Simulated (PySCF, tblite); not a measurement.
# B3H7N3O+, a small gas-phase stand-in for a defect centre (BN ring, B edge): NMR shifts, core binding energies, electronic excitations and spin-spin couplings, part 2 of 2

tblite 0.8.0 and PySCF 2.14.0. Atoms count from 0, parts from 1.

### 7 J couplings: B3LYP/pcJ-1

What the job is given:

```
{"job": {"kind": "j", "xc": "B3LYP", "basis": "pcJ-1"}, "charge": 1, "multiplicity": 1}
N      0.079010    -1.274124     0.056686
B     -1.366254    -1.112794     0.050851
N     -1.861858     0.217115     0.065543
B     -1.050158     1.381393     0.088542
N      0.389429     1.176925     0.093191
B      0.868903    -0.129126     0.077880
O      2.365538    -0.318794     0.094723
H      0.433030    -2.223291     0.054941
H     -2.076483    -2.079557     0.034236
H     -2.868211     0.344727     0.061395
H     -1.497356     2.494494     0.103671
H      0.969258     2.007248     0.119096
H      2.782929    -1.182931    -0.059913
H      2.985195     0.418698    -0.035481
```

Method: B3LYP/pcJ-1 indirect spin-spin coupling, non-relativistic, gas phase.

Output:

```text
coarse grid: 11872 points
cycle   1  E = -318.1321958312  dE =  1.259e+00  |g| = 7.058e-01  |ddm| = 3.012e+00
cycle   2  E = -318.0652560218  dE =  6.694e-02  |g| = 9.233e-01  |ddm| = 9.112e-01
cycle   3  E = -318.2319050702  dE = -1.666e-01  |g| = 8.357e-02  |ddm| = 5.385e-01
cycle   4  E = -318.2329559866  dE = -1.051e-03  |g| = 4.626e-02  |ddm| = 6.201e-02
cycle   5  E = -318.2333242735  dE = -3.683e-04  |g| = 9.272e-03  |ddm| = 2.452e-02
cycle   6  E = -318.2333417461  dE = -1.747e-05  |g| = 2.637e-03  |ddm| = 7.473e-03
cycle   7  E = -318.2333432294  dE = -1.483e-06  |g| = 7.592e-04  |ddm| = 1.915e-03
final grid: 115416 points
cycle   8  E = -318.2814254415  dE = -1.360e-04  |g| = 8.702e-03  |ddm| = 1.949e-02
cycle   9  E = -318.2814109137  dE =  1.453e-05  |g| = 1.232e-02  |ddm| = 1.004e-02
cycle  10  E = -318.2814392889  dE = -2.838e-05  |g| = 5.463e-04  |ddm| = 6.062e-03
cycle  11  E = -318.2814392832  dE =  5.626e-09  |g| = 5.747e-04  |ddm| = 5.686e-04
cycle  12  E = -318.2814393455  dE = -6.229e-08  |g| = 4.196e-05  |ddm| = 2.986e-04
cycle  13  E = -318.2814393458  dE = -2.573e-10  |g| = 2.093e-05  |ddm| = 3.057e-05
converged SCF energy = -318.2814393458

Indirect spin-spin couplings (Hz)
  i      j    bonds     total        FC       PSO       DSO        SD
  0 N    1 B    1    -21.267   -23.160     2.162    -0.112    -0.157
  0 N    2 N    2      1.061     1.226    -0.133     0.003    -0.035
  0 N    3 B    3     -2.062    -1.926    -0.007     0.002    -0.132
  0 N    4 N    2      1.277     1.397    -0.145     0.000     0.026
  0 N    5 B    1    -39.262   -41.217     2.362    -0.142    -0.265
  0 N    6 O    2      1.534     1.839    -0.371     0.002     0.063
  0 N    7 H    1    -87.218   -83.851    -2.658    -0.353    -0.357
  0 N    8 H    2     -6.060    -6.325     0.233     0.047    -0.016
  0 N    9 H    3     -5.019    -5.111    -0.127     0.219     0.000
  0 N   10 H    4      0.239     0.195    -0.098     0.128     0.013
  0 N   11 H    3     -2.418    -2.510    -0.154     0.233     0.013
  0 N   12 H    3     -0.010    -0.180     0.112     0.002     0.057
  0 N   13 H    3     -1.536    -1.628    -0.180     0.265     0.007
  1 B    2 N    1    -26.593   -28.975     2.705    -0.104    -0.219
  1 B    3 B    2     -1.155    -1.197     0.137    -0.086    -0.009
  1 B    4 N    3     -2.064    -1.927    -0.007     0.002    -0.132
  1 B    5 B    2     -0.676    -0.450    -0.132     0.004    -0.098
  1 B    6 O    3     -1.377    -1.292    -0.105     0.047    -0.027
  1 B    7 H    2     -3.295    -2.328    -0.334    -0.576    -0.057
  1 B    8 H    1    170.648   170.359    -1.147     0.946     0.489
  1 B    9 H    2     -0.483     0.628    -0.344    -0.680    -0.087
  1 B   10 H    3      4.667     4.691     0.515    -0.532    -0.007
  1 B   13 H    4      0.676     0.724     0.507    -0.552    -0.002
  2 N    3 B    1    -26.569   -28.951     2.704    -0.104    -0.219
  2 N    4 N    2      1.066     1.231    -0.133     0.003    -0.035
  2 N    5 B    3     -2.476    -2.225    -0.034    -0.019    -0.198
  2 N    7 H    3     -3.393    -3.515    -0.105     0.219     0.008
  2 N    8 H    2     -4.199    -4.514     0.257     0.077    -0.018
  2 N    9 H    1    -85.808   -82.847    -2.349    -0.311    -0.301
  2 N   10 H    2     -4.197    -4.512     0.257     0.077    -0.018
  2 N   11 H    3     -3.406    -3.527    -0.105     0.219     0.008
  3 B    4 N    1    -21.297   -23.191     2.163    -0.112    -0.157
  3 B    5 B    2     -0.674    -0.448    -0.132     0.004    -0.098
  3 B    6 O    3     -1.379    -1.294    -0.106     0.047    -0.027
  3 B    8 H    3      4.668     4.692     0.515    -0.532    -0.007
  3 B    9 H    2     -0.490     0.621    -0.345    -0.680    -0.087
  3 B   10 H    1    170.646   170.358    -1.147     0.946     0.489
  3 B   11 H    2     -3.288    -2.321    -0.333    -0.577    -0.057
  3 B   12 H    4      0.677     0.725     0.507    -0.552    -0.002
  4 N    5 B    1    -39.243   -41.198     2.361    -0.142    -0.264
  4 N    6 O    2      1.540     1.845    -0.370     0.002     0.063
  4 N    7 H    3     -2.419    -2.510    -0.154     0.233     0.013
  4 N    8 H    4      0.240     0.196    -0.098     0.128     0.013
  4 N    9 H    3     -5.022    -5.114    -0.127     0.219     0.000
  4 N   10 H    2     -6.055    -6.319     0.233     0.047    -0.016
  4 N   11 H    1    -87.201   -83.833    -2.658    -0.353    -0.356
  4 N   12 H    3     -1.537    -1.629    -0.180     0.265     0.007
  4 N   13 H    3     -0.011    -0.181     0.112     0.001     0.057
  5 B    6 O    1     -2.722    -3.738     1.435    -0.171    -0.247
  5 B    7 H    2      0.122     0.840     0.101    -0.699    -0.121
  5 B    8 H    3      6.427     6.474     0.415    -0.442    -0.020
  5 B    9 H    4     -0.561    -0.505     0.552    -0.596    -0.012
  5 B   10 H    3      6.434     6.480     0.415    -0.442    -0.020
  5 B   11 H    2      0.094     0.812     0.100    -0.698    -0.121
  5 B   12 H    2      0.012     0.331     0.509    -0.799    -0.029
  5 B   13 H    2      0.006     0.325     0.508    -0.798    -0.029
  6 O    7 H    3     -1.981    -2.193     0.110    -0.001     0.103
  6 O    8 H    4     -1.913    -1.902    -0.145     0.134     0.001
  6 O    9 H    5     -0.781    -0.817    -0.158     0.192     0.003
  6 O   10 H    4     -1.911    -1.901    -0.145     0.134     0.001
  6 O   11 H    3     -1.984    -2.195     0.110    -0.001     0.103
  6 O   12 H    1   -128.212  -120.434    -7.583    -0.280     0.085
  6 O   13 H    1   -128.183  -120.404    -7.585    -0.280     0.085
  7 H    8 H    3      5.867     6.070    -0.028    -0.175         -
  7 H    9 H    4      1.419     1.570     2.100    -2.252         -
  7 H   11 H    4      3.555     3.732     2.235    -2.412         -
```

It took 1.9 min on 1 thread of Arm Neoverse V1, shared host; peak memory 1.1 GiB.

Couplings of 1 Hz or more over one to four bonds, nine at most for each number, with means over like pairs (isotopes 11B, 1H, 15N, 17O):

| pair | bonds | J (Hz) | Fermi contact (Hz) | dihedral (°) |
| --- | --- | --- | --- | --- |
| B1–H8 | 1 | 170.6 | 170.4 | – |
| O6–H12 | 1 | -128.2 | -120.4 | – |
| N0–H7 | 1 | -87.2 | -83.8 | – |
| N2–H9 | 1 | -85.8 | -82.8 | – |
| N0–B5 | 1 | -39.3 | -41.2 | – |
| B1–N2 | 1 | -26.6 | -29.0 | – |
| N0–B1 | 1 | -21.3 | -23.2 | – |
| B5–O6 | 1 | -2.7 | -3.7 | – |
| N0–H8 | 2 | -6.1 | -6.3 | – |
| N2–H8 | 2 | -4.2 | -4.5 | – |
| B1–H7 | 2 | -3.3 | -2.3 | – |
| N0–O6 | 2 | 1.5 | 1.8 | – |
| N0–N4 | 2 | 1.3 | 1.4 | – |
| B1–B3 | 2 | -1.2 | -1.2 | – |
| N0–N2 | 2 | 1.1 | 1.2 | – |
| B5–H8 | 3 | 6.4 | 6.5 | -180 |
| H7–H8 | 3 | 5.9 | 6.1 | -1 |
| N0–H9 | 3 | -5.0 | -5.1 | 180 |
| B1–H10 | 3 | 4.7 | 4.7 | -180 |
| N2–H7 | 3 | -3.4 | -3.5 | 179 |
| N2–B5 | 3 | -2.5 | -2.2 | – |
| N0–H11 | 3 | -2.4 | -2.5 | 179 |
| N0–B3 | 3 | -2.1 | -1.9 | – |
| O6–H7 | 3 | -2.0 | -2.2 | 0 |
| H7–H11 | 4 | 3.6 | 3.7 | – |
| O6–H8 | 4 | -1.9 | -1.9 | – |
| H7–H9 | 4 | 1.4 | 1.6 | – |

The spin-dipole term was solved for some atoms only; pairs without it lack that part.

Quadrupole couplings from the field gradients of the same density:

| atom | isotope | eQq/h (MHz) | η |
| --- | --- | --- | --- |
| O6 | 17O | 11.9 | 0.31 |
| B3 | 11B | 3.530 | 0.41 |
| B1 | 11B | 3.529 | 0.41 |
| B5 | 11B | -3.162 | 0.05 |
| N4 | 14N | 1.979 | 0.84 |
| N0 | 14N | 1.978 | 0.84 |
| N2 | 14N | 1.485 | 0.37 |

### 8 Summary of results

The summary covers parts 1 to 2.

| quantity | value |
| --- | --- |
| point group | Cs |
| rotational constants (main isotopes) | 5.12, 2.34, 1.61 GHz |
| 1H shifts against TMS (PBE0/pcSseg-1, means over atoms taken as alike) | 6.79, 6.14, 5.21, 5.16 ppm |
| 15N shifts against NH3 (PBE0/pcSseg-1, means over atoms taken as alike) | 151.3, 112.0 ppm |
| 11B shifts against BF3·OEt2 (PBE0/pcSseg-1, means over atoms taken as alike) | 31.3, 21.3 ppm |
| 17O shifts against H2O (PBE0/pcSseg-1) | 64.2 ppm |
| B1s binding energies, SCAN/pcX-2 | B5 202.91, B1 200.29 eV |
| N1s binding energies, SCAN/pcX-2 | N4 409.78, N2 408.82 eV |
| O1s binding energies, SCAN/pcX-2 | O6 548.63 eV |
| lowest singlet (CAM-B3LYP/def2-SVPD) | 6.74 eV (184 nm), f = 0.000 |
| brightest single state of those computed | state 5, 8.08 eV, f = 0.062 |
| lowest triplet | 6.67 eV |
| vertical ionisation energy (ΔSCF) | 14.78 eV |
| vertical electron affinity (ΔSCF) | 4.08 eV |
| largest coupling of the table (B3LYP/pcJ-1) | 1J(B,H) B1–H8, 170.6 Hz (mean over like pairs) |

What this shows: The start of the PBE0/def2-SVP relaxation was shaken at random by about 0.01 Å, so part of the energy gained, and of the first lengths quoted, undoes that. Over 10 steps the energy fell by 0.219 eV; of the close pairs, B1–H8 changed most, 1.152 to 1.200 Å (PBE0/def2-SVP). No frequency check was run at this level, so the end point may be a saddle. At PBE0/pcSseg-1: Shielding is most anisotropic at N2 (span 277 ppm, paramagnetic term -210 ppm). At SCAN/pcX-2: The B1s levels kept as sound span 2.62 eV, from B1 (boron bonded to 2 N, H) up to B5 (boron bonded to 2 N, O). At SCAN/pcX-2: The N1s levels kept as sound span 0.96 eV, from N2 (nitrogen bonded to 2 B, H) up to N4 (nitrogen bonded to 2 B, H). The lowest singlet, at 6.74 eV, is HOMO−1→LUMO 0.96 and is dark; of the 6 states computed, the strongest absorption comes from states 5 to 6 together at 8.08 eV (the last computed, so partners may be missing). The lowest triplet lies 0.07 eV below the lowest singlet (triplets in Tamm-Dancoff, singlets in full TDDFT). The orbital energy would give 13.95 eV for ionisation, ΔSCF gives 14.78 eV. Of the pairs tabulated at B3LYP/pcJ-1, B1–H8 (mean over like pairs) couples most strongly (170.6 Hz; Fermi contact 170.4 Hz). Couplings across rotatable bonds belong to this one conformer; where others are populated, the observed values are averages. A capped cluster stands for the solid here, so long-range fields and strain are missing, and bands or shifts of the capping hydrogens have no counterpart in it.
